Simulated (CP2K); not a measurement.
# CH3BF3Ge+ (SMILES [CH3][Ge+]([F])[B](F)F): MN15-L/ccGRB-D (core potential, hirshfeld iterated yes, ngrids 4)

Aim: the energy change on altering one bond length of CH3BF3Ge+ at MN15-L/ccGRB-D (core potential, hirshfeld iterated yes, ngrids 4), from 2 runs. 

The results are computed with CP2K 2026.2.

1 further run of the same task is left out (set aside as unsound or not needed).

## Step 1: The molecule

CH3BF3Ge+ has 9 atoms, charge +1, and is taken as a singlet. SMILES: `[CH3][Ge+]([F])[B](F)F`. The shape comes from GFN2-xTB, which is rough for such elements, and wasn't checked as a minimum.

Bond lengths: C1–Ge2 2.003 Å, Ge2–F3 1.729 Å, Ge2–B4 2.228 Å, B4–F5 1.274 Å, B4–F6 1.276 Å, C1–H7 1.092 Å, C1–H8 1.097 Å, C1–H9 1.097 Å. Some angles: C1–Ge2–F3 103.8°, C1–Ge2–B4 154.9°, F3–Ge2–B4 101.3°, Ge2–B4–F5 115.3°, Ge2–B4–F6 119.5°, F5–B4–F6 125.2°, Ge2–C1–H7 111.8°, Ge2–C1–H8 107.1°, Ge2–C1–H9 107.2°, H7–C1–H8 110.9°.

## Step 2: The charge distribution at MN15-L/ccGRB-D (core potential, hirshfeld iterated yes, ngrids 4)

molecule.inp reads:

```
&FORCE_EVAL
 METHOD Quickstep
 &DFT
  BASIS_SET_FILE_NAME BASIS_ccGRB_UZH
  POTENTIAL_FILE_NAME POTENTIAL_UZH
  CHARGE 1
  MULTIPLICITY 1
  &QS
   METHOD GPW
   EPS_DEFAULT 1.0E-10
  &END QS
  &MGRID
   CUTOFF 500
   REL_CUTOFF 50
   NGRIDS 4
  &END MGRID
  &POISSON
   PERIODIC NONE
   POISSON_SOLVER WAVELET
  &END POISSON
  &SCF
   SCF_GUESS ATOMIC
   EPS_SCF 1.0E-06
   MAX_SCF 100
   ADDED_MOS 10
   &DIAGONALIZATION
    ALGORITHM STANDARD
   &END DIAGONALIZATION
   &MIXING
    METHOD BROYDEN_MIXING
    ALPHA 0.3
    NBUFFER 8
   &END MIXING
  &END SCF
  &XC
   &XC_FUNCTIONAL
    &MGGA_X_MN15_L
    &END MGGA_X_MN15_L
    &MGGA_C_MN15_L
    &END MGGA_C_MN15_L
   &END XC_FUNCTIONAL
  &END XC
  &PRINT
   &MOMENTS
    PERIODIC F
    REFERENCE COM
    MAX_MOMENT 2
   &END MOMENTS
   &MO ON
    ENERGIES T
    OCCUPATION_NUMBERS T
    NDIGITS 6
    &EACH
     QS_SCF 0
    &END EACH
    ADD_LAST NUMERIC
   &END MO
   &LOWDIN ON
   &END LOWDIN
   &HIRSHFELD ON
    SELF_CONSISTENT T
    SHAPE_FUNCTION DENSITY
   &END HIRSHFELD
   &E_DENSITY_CUBE
    STRIDE 2 2 2
   &END E_DENSITY_CUBE
   &ELF_CUBE
    STRIDE 2 2 2
   &END ELF_CUBE
   &V_HARTREE_CUBE
    STRIDE 2 2 2
   &END V_HARTREE_CUBE
  &END PRINT
 &END DFT
 &SUBSYS
  &CELL
   ABC [angstrom] 12.3 12.3 12.3
   PERIODIC NONE
  &END CELL
  &COORD
   C     -1.827570    -0.232630    -0.019740
   Ge     0.127990     0.202360    -0.000590
   F      0.165210     1.931220    -0.020140
   B      2.303130    -0.280720     0.029180
   F      3.084040     0.724700     0.087070
   F      2.676590    -1.500590    -0.012720
   H     -2.003290    -1.308940    -0.075000
   H     -2.263930     0.280640    -0.885140
   H     -2.262170     0.183950     0.897070
  &END COORD
  &TOPOLOGY
   &CENTER_COORDINATES
   &END CENTER_COORDINATES
  &END TOPOLOGY
  &KIND C
   BASIS_SET ccGRB-D-q4
   POTENTIAL GTH-SCAN-q4
  &END KIND
  &KIND Ge
   BASIS_SET ccGRB-D-q4
   POTENTIAL GTH-SCAN-q4
  &END KIND
  &KIND F
   BASIS_SET ccGRB-D-q7
   POTENTIAL GTH-SCAN-q7
  &END KIND
  &KIND B
   BASIS_SET ccGRB-D-q3
   POTENTIAL GTH-SCAN-q3
  &END KIND
  &KIND H
   BASIS_SET ccGRB-D-q1
   POTENTIAL GTH-SCAN-q1
  &END KIND
 &END SUBSYS
 &PRINT
  &FORCES ON
  &END FORCES
 &END PRINT
&END FORCE_EVAL

&GLOBAL
 PROJECT_NAME molecule
 RUN_TYPE ENERGY_FORCE
 PRINT_LEVEL MEDIUM
&END GLOBAL
```

Launch:

```bash
$ OMP_NUM_THREADS=4 cp2k.psmp -i molecule.inp -o molecule.out
```

The log of the run:

```text
CP2K| version string:                                       CP2K version 2026.2
[...]
 GLOBAL| Method name                                                        CP2K
[...]
 GLOBAL| Run type                                                   ENERGY_FORCE
[...]
 DFT| Spin restricted Kohn-Sham (RKS) calculation                            RKS
 DFT| Multiplicity                                                             1
[...]
 DFT| Charge                                                                   1
[...]
 FUNCTIONAL| MGGA_X_MN15_L:
[...]
 FUNCTIONAL| MGGA_C_MN15_L:
[...]
 QS| Method:                                                                 GPW
[...]
 QS| Density cutoff [a.u.]:                                                250.0
[...]
 QS| Relative density cutoff [a.u.]:                                        25.0
[...]
                             - Atoms:                                          9
[...]
                             - Spherical basis functions:                     93
[...]
 Number of electrons:                                                         34
[...]
     1 NoMix/Diag. 0.30E+00    7.1     1.35620554       -85.0265406690 -8.50E+01
[...]
    25 Broy./Diag. 0.30E+00    7.7     0.00000084       -85.8819043514 -1.71E-06
  *** SCF run converged in    25 steps ***
[...]
  Overlap energy of the core charge distribution:               0.00000411300056
  Self energy of the core charge distribution:               -226.71461184272204
  Core Hamiltonian energy:                                     63.46297435488233
  Hartree energy:                                              95.35167411782747
  Exchange-correlation energy:                                -17.98194509436356
  Total energy:                                               -85.88190435137523
[...]
                     Mulliken Population Analysis
 #  Atom  Element  Kind  Atomic population                           Net charge
       1     C        1          4.233234                             -0.233234
       2     Ge       2          3.097629                              0.902371
       3     F        3          7.413337                             -0.413337
       4     B        4          2.889601                              0.110399
       5     F        3          6.879577                              0.120423
       6     F        3          6.896887                              0.103113
       7     H        5          0.872422                              0.127578
       8     H        5          0.858056                              0.141944
       9     H        5          0.859258                              0.140742
 # Total charge                             34.000000                  1.000000
[...]
  Dipole moment [Debye]
    X= -0.3401549E+01 Y= -0.2976684E+01 Z=  0.5330562E-02  Total=      4.5200904
  Quadrupole moment [Debye*Angstrom]
[...]
 ENERGY| Total FORCE_EVAL ( QS ) energy [hartree]            -85.881906006419769
 FORCES| Atomic forces [hartree/bohr]
 FORCES|   Atom     x               y               z               |f|
 FORCES|      1  4.28156961E-02  1.16180022E-03  6.45371139E-05   4.28315045E-02
 FORCES|      2 -1.61329662E-02  1.29168330E-02 -3.64807266E-04   2.06700329E-02
 FORCES|      3 -5.43468131E-03 -2.06232303E-02  6.57928773E-03   2.23190595E-02
 FORCES|      4 -4.60787091E-02  3.79917633E-03 -5.09939945E-04   4.62378764E-02
 FORCES|      5  1.11856415E-02  4.41084387E-02 -7.78716979E-03   4.61661451E-02
 FORCES|      6 -3.38976203E-03 -3.92320041E-02  6.74469988E-03   3.99516158E-02
 FORCES|      7 -8.14700547E-04 -2.13650563E-02 -8.00872770E-04   2.13955782E-02
 FORCES|      8 -4.00359349E-03  1.18902610E-02 -1.74302369E-02   2.14760384E-02
 FORCES|      9 -4.21301724E-03  9.59512545E-03  1.87213164E-02   2.14546879E-02
 FORCES| Sum    -2.60660923E-02  2.25134389E-03  5.21681442E-03
 FORCES| Total atomic force                                       2.66781721E-02
[...]
```

Run time: 3.1 min. Hardware: 4 threads of Intel Xeon Platinum 8375C at 2.90GHz (Ice Lake), shared host; peak memory 4.1 GiB.

Atomic charges (e):

```csv
atom,Mulliken,Löwdin,Hirshfeld
C1,-0.233,+0.102,-0.635
Ge2,+0.902,+0.457,+1.048
F3,-0.413,+0.028,-0.305
B4,+0.110,-0.889,+0.595
F5,+0.120,+0.555,-0.176
F6,+0.103,+0.535,-0.190
H7,+0.128,+0.058,+0.210
H8,+0.142,+0.077,+0.227
H9,+0.141,+0.078,+0.227
```

## Step 3: The distorted shape, same level

qs.inp reads:

```
&GLOBAL
 PROJECT_NAME qs
 RUN_TYPE ENERGY_FORCE
 PRINT_LEVEL MEDIUM
&END GLOBAL

&FORCE_EVAL
 METHOD QUICKSTEP
 &DFT
  BASIS_SET_FILE_NAME BASIS_ccGRB_UZH
  POTENTIAL_FILE_NAME POTENTIAL_UZH
  CHARGE 1
  MULTIPLICITY 1
  &QS
   METHOD GPW
   EPS_DEFAULT 1.0E-10
  &END QS
  &MGRID
   CUTOFF 500
   REL_CUTOFF 50
   NGRIDS 4
  &END MGRID
  &POISSON
   PERIODIC NONE
   POISSON_SOLVER WAVELET
  &END POISSON
  &SCF
   SCF_GUESS ATOMIC
   EPS_SCF 1.0E-06
   MAX_SCF 100
   ADDED_MOS 10
   &DIAGONALIZATION
    ALGORITHM STANDARD
   &END DIAGONALIZATION
   &MIXING
    METHOD BROYDEN_MIXING
    ALPHA 0.3
    NBUFFER 8
   &END MIXING
  &END SCF
  &XC
   &XC_FUNCTIONAL
    &MGGA_X_MN15_L
    &END MGGA_X_MN15_L
    &MGGA_C_MN15_L
    &END MGGA_C_MN15_L
   &END XC_FUNCTIONAL
  &END XC
  &PRINT
   &MOMENTS
    PERIODIC F
    REFERENCE COM
    MAX_MOMENT 2
   &END MOMENTS
   &MO ON
    ENERGIES T
    OCCUPATION_NUMBERS T
    NDIGITS 6
    &EACH
     QS_SCF 0
    &END EACH
    ADD_LAST NUMERIC
   &END MO
   &LOWDIN ON
   &END LOWDIN
   &HIRSHFELD ON
    SELF_CONSISTENT T
    SHAPE_FUNCTION DENSITY
   &END HIRSHFELD
   &E_DENSITY_CUBE
    STRIDE 2 2 2
   &END E_DENSITY_CUBE
   &ELF_CUBE
    STRIDE 2 2 2
   &END ELF_CUBE
   &V_HARTREE_CUBE
    STRIDE 2 2 2
   &END V_HARTREE_CUBE
  &END PRINT
 &END DFT
 &SUBSYS
  &CELL
   ABC [angstrom] 12.6 12.6 12.6
   PERIODIC NONE
  &END CELL
  &COORD
   C     -1.565768    -0.540575     0.499471
   Ge     0.389792    -0.105585     0.518621
   F      0.427012     1.623275     0.499071
   B      2.564932    -0.588665     0.548391
   F      3.345842     0.416755     0.606281
   F      2.938392    -1.808535     0.506491
   H     -1.741488    -1.616885     0.444211
   H     -2.263930     0.280640    -0.885140
   H     -2.000368    -0.123995     1.416281
  &END COORD
  &TOPOLOGY
   &CENTER_COORDINATES
   &END CENTER_COORDINATES
  &END TOPOLOGY
  &KIND C
   BASIS_SET ccGRB-D-q4
   POTENTIAL GTH-SCAN-q4
  &END KIND
  &KIND Ge
   BASIS_SET ccGRB-D-q4
   POTENTIAL GTH-SCAN-q4
  &END KIND
  &KIND F
   BASIS_SET ccGRB-D-q7
   POTENTIAL GTH-SCAN-q7
  &END KIND
  &KIND B
   BASIS_SET ccGRB-D-q3
   POTENTIAL GTH-SCAN-q3
  &END KIND
  &KIND H
   BASIS_SET ccGRB-D-q1
   POTENTIAL GTH-SCAN-q1
  &END KIND
 &END SUBSYS
 &PRINT
  &FORCES ON
  &END FORCES
 &END PRINT
&END FORCE_EVAL
```

Launch:

```bash
$ OMP_NUM_THREADS=4 cp2k.psmp -i qs.inp -o qs.out
```

The log of the run:

```text
CP2K| version string:                                       CP2K version 2026.2
[...]
 GLOBAL| Method name                                                        CP2K
[...]
 GLOBAL| Run type                                                   ENERGY_FORCE
[...]
 DFT| Spin restricted Kohn-Sham (RKS) calculation                            RKS
 DFT| Multiplicity                                                             1
[...]
 DFT| Charge                                                                   1
[...]
 FUNCTIONAL| MGGA_X_MN15_L:
[...]
 FUNCTIONAL| MGGA_C_MN15_L:
[...]
 QS| Method:                                                                 GPW
[...]
 QS| Density cutoff [a.u.]:                                                250.0
[...]
 QS| Relative density cutoff [a.u.]:                                        25.0
[...]
                             - Atoms:                                          9
[...]
                             - Spherical basis functions:                     93
[...]
 Number of electrons:                                                         34
[...]
     1 NoMix/Diag. 0.30E+00    7.6     1.34150562       -84.9357545346 -8.49E+01
[...]
    25 Broy./Diag. 0.30E+00    7.6     0.00000060       -85.7916938086 -4.58E-06
  *** SCF run converged in    25 steps ***
[...]
  Overlap energy of the core charge distribution:               0.00000389859985
  Self energy of the core charge distribution:               -226.71461184272204
  Core Hamiltonian energy:                                     63.14737199168820
  Hartree energy:                                              95.60740098904940
  Exchange-correlation energy:                                -17.83185884521296
  Total energy:                                               -85.79169380859753
[...]
                     Mulliken Population Analysis
 #  Atom  Element  Kind  Atomic population                           Net charge
       1     C        1          4.306292                             -0.306292
       2     Ge       2          3.122455                              0.877545
       3     F        3          7.415992                             -0.415992
       4     B        4          2.887831                              0.112169
       5     F        3          6.879998                              0.120002
       6     F        3          6.896881                              0.103119
       7     H        5          0.858783                              0.141217
       8     H        5          0.786334                              0.213666
       9     H        5          0.845436                              0.154564
 # Total charge                             34.000000                  1.000000
[...]
  Dipole moment [Debye]
    X= -0.3807508E+01 Y= -0.2864762E+01 Z= -0.3023272E+00  Total=      4.7744509
  Quadrupole moment [Debye*Angstrom]
[...]
 ENERGY| Total FORCE_EVAL ( QS ) energy [hartree]            -85.791692784120130
 FORCES| Atomic forces [hartree/bohr]
 FORCES|   Atom     x               y               z               |f|
 FORCES|      1  1.75426793E-02  4.46727337E-02 -6.98327200E-02   8.47349250E-02
 FORCES|      2 -2.07722079E-02  1.45064728E-02 -3.74477117E-03   2.56114366E-02
 FORCES|      3 -1.09340889E-02 -1.05672467E-02 -1.15970826E-02   1.91236327E-02
 FORCES|      4 -4.59038629E-02  3.75982376E-03 -1.83980362E-03   4.60943140E-02
 FORCES|      5  1.28926241E-02  3.63859469E-02  1.00630906E-02   3.98926394E-02
 FORCES|      6 -8.97147372E-03 -5.39503168E-02 -6.45842496E-03   5.50711837E-02
 FORCES|      7 -5.74537624E-03 -2.22165062E-02 -8.55660551E-03   2.44907736E-02
 FORCES|      8  3.65033463E-02 -4.02897405E-02  6.88989195E-02   8.77657028E-02
 FORCES|      9 -1.06767945E-02  1.64230913E-02  1.41439699E-02   2.41612035E-02
 FORCES| Sum    -3.60651545E-02 -1.12757418E-02 -8.92342796E-03
 FORCES| Total atomic force                                       3.88260903E-02
[...]
```

Wall time 3.2 min (4 threads of Intel Xeon Platinum 8375C at 2.90GHz (Ice Lake), shared host); peak memory 4.1 GiB.

Atomic charges (e):

```csv
atom,Mulliken,Löwdin,Hirshfeld
C1,-0.306,+0.036,-0.478
Ge2,+0.878,+0.390,+0.977
F3,-0.416,+0.023,-0.303
B4,+0.112,-0.889,+0.605
F5,+0.120,+0.554,-0.177
F6,+0.103,+0.535,-0.191
H7,+0.141,+0.043,+0.179
H8,+0.214,+0.244,+0.193
H9,+0.155,+0.064,+0.195
```

## Step 4: Results

At MN15-L/ccGRB-D (core potential, hirshfeld iterated yes, ngrids 4):

```
                                                         quantity         value
                                        first shape: total energy  -85.88191 Eh
                                         first shape: HOMO energy     -13.98 eV
                                         first shape: LUMO energy      -9.77 eV
                                       first shape: HOMO–LUMO gap       4.21 eV
                                    distorted shape: total energy  -85.79169 Eh
                                     distorted shape: HOMO energy     -13.61 eV
                                     distorted shape: LUMO energy      -9.71 eV
                                   distorted shape: HOMO–LUMO gap       3.90 eV
energy change with the C1–H8 bond stretched from 1.097 to 1.755 Å      2.455 eV
```

**Reading.** With the C1–H8 bond stretched from 1.097 to 1.755 Å the energy rises by 2.45 eV (57 kcal/mol). The first shape isn't relaxed at this level, so the change isn't measured from a minimum.
